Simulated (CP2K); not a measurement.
**A workflow on AlSiH4OF (SMILES [F][AlH][O][SiH3])**

Wanted: a structure relaxation (GFN2-xTB), then a short trajectory (GFN2-xTB) of AlSiH4OF. 

Program for the calculation: CP2K 2026.2.

4 further runs of the same task are left out: 3 that didn't finish, 1 set aside as unsound or not needed.

**1. Starting point**

AlSiH4OF has 8 atoms, charge 0, and is taken as a singlet. As SMILES, `[F][AlH][O][SiH3]`. Geometry: a GFN2-xTB relaxation, a rough one for these elements and not checked as a minimum. This is one conformer, not always the lowest. The run starts from this shape.

Bond lengths: F1–Al2 1.647 Å, Al2–O3 1.663 Å, O3–Si4 1.642 Å, Al2–H5 1.498 Å, Si4–H6 1.463 Å, Si4–H7 1.463 Å, Si4–H8 1.462 Å. Angles: F1–Al2–O3 123.0°, Al2–O3–Si4 178.4°, F1–Al2–H5 118.0°, O3–Al2–H5 119.0°, O3–Si4–H6 105.9°, O3–Si4–H7 105.9°, O3–Si4–H8 106.8°, H6–Si4–H7 112.5°, H6–Si4–H8 112.7°, H7–Si4–H8 112.4°.

**2. A geometry optimisation at GFN2-xTB (run 1)**

molecule.xyz

```xyz
8

F     -1.596520    -2.064230     1.576130
Al    -0.746370    -0.654720     1.513620
O     -0.062350    -0.069660     0.115180
Si     0.621760     0.546410    -1.244380
H     -0.593650     0.130160     2.780010
H     -0.402530     1.387440    -1.863870
H      1.781610     1.316970    -0.796380
H      0.998040    -0.592380    -2.080320
```

job.inp

```
&GLOBAL
  PROJECT_NAME job
  RUN_TYPE GEO_OPT
  PRINT_LEVEL LOW
&END GLOBAL
&MOTION
  &GEO_OPT
    OPTIMIZER BFGS
    MAX_ITER 100
    MAX_FORCE 4.5E-04
    RMS_FORCE 3.0E-04
  &END GEO_OPT
  &PRINT
    &TRAJECTORY
      &EACH
        GEO_OPT 1
      &END EACH
    &END TRAJECTORY
    &FORCES ON
      &EACH
        GEO_OPT 1
      &END EACH
    &END FORCES
    &RESTART OFF
    &END RESTART
    &RESTART_HISTORY OFF
    &END RESTART_HISTORY
  &END PRINT
&END MOTION
&FORCE_EVAL
  METHOD QUICKSTEP
  &DFT
    &QS
      METHOD XTB
      EPS_DEFAULT 1.0E-10
      &XTB
        GFN_TYPE TBLITE
        &TBLITE
          METHOD GFN2
        &END TBLITE
        CHECK_ATOMIC_CHARGES F
      &END XTB
    &END QS
    &POISSON
      PERIODIC NONE
      POISSON_SOLVER ANALYTIC
    &END POISSON
    &SCF
      SCF_GUESS ATOMIC
      EPS_SCF 1.0E-06
      MAX_SCF 150
      ADDED_MOS 2
      &DIAGONALIZATION
        ALGORITHM STANDARD
      &END DIAGONALIZATION
      &MIXING
        METHOD DIRECT_P_MIXING
        ALPHA 0.4
      &END MIXING
    &END SCF
    &PRINT
      &MOMENTS
        PERIODIC F
        REFERENCE COM
        MAX_MOMENT 1
      &END MOMENTS
      &MULLIKEN OFF
      &END MULLIKEN
      &HIRSHFELD OFF
      &END HIRSHFELD
    &END PRINT
  &END DFT
  &SUBSYS
    &CELL
      ABC 19.4 19.5 20.9
      PERIODIC NONE
    &END CELL
    &TOPOLOGY
      COORD_FILE_NAME molecule.xyz
      COORD_FILE_FORMAT XYZ
      &CENTER_COORDINATES
      &END CENTER_COORDINATES
    &END TOPOLOGY
  &END SUBSYS
&END FORCE_EVAL
```

Run with:

```console
$ OMP_NUM_THREADS=1 cp2k.psmp job.inp > job.out
```

Output:

```text
CP2K| version string:                                       CP2K version 2026.2
[...]
 GLOBAL| Method name                                                        CP2K
[...]
 GLOBAL| Run type                                                        GEO_OPT
[...]
                             - Atoms:                                          8
[...]
                             - Spherical basis functions:                     30
[...]
 Number of electrons:                                                         24
[...]
  *** SCF run converged in    16 steps ***
[...]
 ENERGY| Total FORCE_EVAL ( QS ) energy [hartree]            -13.855400761796853
[...]
 OPT| Step number                                                              0
[...]
 OPT| Total energy [hartree]                                      -13.8554007618
[...]
 OPT| Step number                                                              1
[...]
 OPT| Total energy [hartree]                                      -13.8554018493
[...]
 ***                    GEOMETRY OPTIMIZATION COMPLETED                      ***
[...]
  *** SCF run converged in     1 steps ***
[...]
  Fermi energy:                                                -0.28187062088577
[...]
 TB_DIPOLE| Moment [Debye]          1.23227394       1.63294627      -1.03997703
 TB_DIPOLE| Derivative [a.u.]       0.00000000       0.00000000       0.00000000
 ENERGY| Total FORCE_EVAL ( QS ) energy [hartree]            -13.855401849295188
[...]
```

It took 0.26 s on 1 thread of Arm Neoverse V2, shared host.

**3. Molecular dynamics at GFN2-xTB (LANGEVIN dynamics) (run 2)**

molecule.xyz

```xyz
8

F      8.011144     8.023854    11.676407
Al     8.860335     9.434203    11.614010
O      9.545572    10.018348    10.215643
Si    10.228910    10.634864     8.855914
H      9.014076    10.218359    12.879718
H      9.205140    11.476099     8.235890
H     11.389039    11.405351     9.303786
H     10.605414     9.496073     8.019861
```

calc.inp

```
&GLOBAL
  PROJECT calc
  RUN_TYPE MD
  PRINT_LEVEL LOW
  SEED 9160
&END GLOBAL

&FORCE_EVAL
  METHOD Quickstep
  &DFT
    CHARGE 0
    MULTIPLICITY 1
    ! Quickstep
    &QS
      METHOD XTB
      EPS_DEFAULT 1.0E-10
      &XTB
        GFN_TYPE TBLITE
        &TBLITE
          METHOD GFN2
        &END TBLITE
        CHECK_ATOMIC_CHARGES F
      &END XTB
    &END QS
    &POISSON
      PERIODIC NONE
      POISSON_SOLVER ANALYTIC
    &END POISSON
    &SCF
      SCF_GUESS ATOMIC
      EPS_SCF 1.0E-06
      MAX_SCF 150
      ADDED_MOS 2
      &DIAGONALIZATION
        ALGORITHM STANDARD
      &END DIAGONALIZATION
      &MIXING
        METHOD DIRECT_P_MIXING
        ALPHA 0.4
      &END MIXING
    &END SCF
    ! extra output
    &PRINT
      &MOMENTS
        PERIODIC F
        REFERENCE COM
        MAX_MOMENT 1
      &END MOMENTS
      &MULLIKEN OFF
      &END MULLIKEN
      &HIRSHFELD OFF
      &END HIRSHFELD
    &END PRINT
  &END DFT
  ! atoms, cell and kinds
  &SUBSYS
    &CELL
      ABC [angstrom] 19.4 19.5 20.9
      PERIODIC NONE
    &END CELL
    &TOPOLOGY
      COORD_FILE_NAME molecule.xyz
      COORD_FILE_FORMAT XYZ
      &CENTER_COORDINATES
      &END CENTER_COORDINATES
    &END TOPOLOGY
  &END SUBSYS
&END FORCE_EVAL

&MOTION
  &MD
    ENSEMBLE LANGEVIN
    STEPS 30
    TIMESTEP 1
    TEMPERATURE 100
    &LANGEVIN
      GAMMA 0.01
    &END LANGEVIN
  &END MD
  ! extra output
  &PRINT
    &TRAJECTORY
      &EACH
        MD 1
      &END EACH
    &END TRAJECTORY
    &FORCES ON
      &EACH
        MD 1
      &END EACH
    &END FORCES
    &RESTART OFF
    &END RESTART
    &RESTART_HISTORY OFF
    &END RESTART_HISTORY
  &END PRINT
&END MOTION
```

Run with:

```console
$ OMP_NUM_THREADS=1 cp2k.psmp -i calc.inp > calc.out 2>&1
```

Output:

```text
CP2K| version string:                                       CP2K version 2026.2
[...]
 GLOBAL| Method name                                                        CP2K
[...]
 GLOBAL| Run type                                                             MD
[...]
                             - Atoms:                                          8
[...]
                             - Spherical basis functions:                     30
[...]
 Number of electrons:                                                         24
[...]
  *** SCF run converged in    16 steps ***
[...]
 ENERGY| Total FORCE_EVAL ( QS ) energy [hartree]            -13.855401849296547
[...]
 MD| Step number                                                               1
[...]
  *** SCF run converged in    10 steps ***
[...]
  Fermi energy:                                                -0.28139032171528
[...]
 TB_DIPOLE| Moment [Debye]          1.33893879       1.77491378      -1.16406474
 TB_DIPOLE| Derivative [a.u.]       0.00020165      -0.00009744      -0.00003743
 ENERGY| Total FORCE_EVAL ( QS ) energy [hartree]            -13.853508859913225
[...]
 MD| Temperature [K]                              97.369421            79.985739
[...]
```

Wall time 0.93 s (1 thread of Arm Neoverse V2, shared host).

Steps, from the record of the run:

```
step  potential energy change (eV)  largest force (eV/Å)  temperature (K)
   0                        0.0000                0.0175              100
   2                        0.0078                0.2843               93
   4                        0.0199                0.3493               92
   6                        0.0328                0.4877               81
   8                        0.0499                0.5947               54
  10                        0.0632                0.7854               49
  12                        0.0699                0.8980               46
  14                        0.0703                0.8745               50
  16                        0.0663                0.7476               63
  18                        0.0559                0.6267               65
  20                        0.0431                0.6728               92
  22                        0.0379                0.6444              103
  24                        0.0386                0.7505              100
  26                        0.0380                0.7038              102
  28                        0.0414                0.5478              107
  30                        0.0515                0.5278               97
```

**4. Outcome**

| quantity | value |
| --- | --- |
| run 1, GFN2-xTB: total energy at the end | -13.85540 Eh |
| run 1, GFN2-xTB: dipole moment (from atomic charges alone) | 2.29 D |
| run 2, GFN2-xTB: potential energy of the last frame | -13.85351 Eh |

The dipole (run 1, GFN2-xTB) comes from point charges on the atoms alone, without atomic dipoles, so it is partial. The optimisation (run 1, GFN2-xTB) took 1 steps and changed the energy by -0.000 eV. The run spans only 30 fs, so it is not equilibrated: the temperature averages 90 K over its second half, against 100 K at the start.
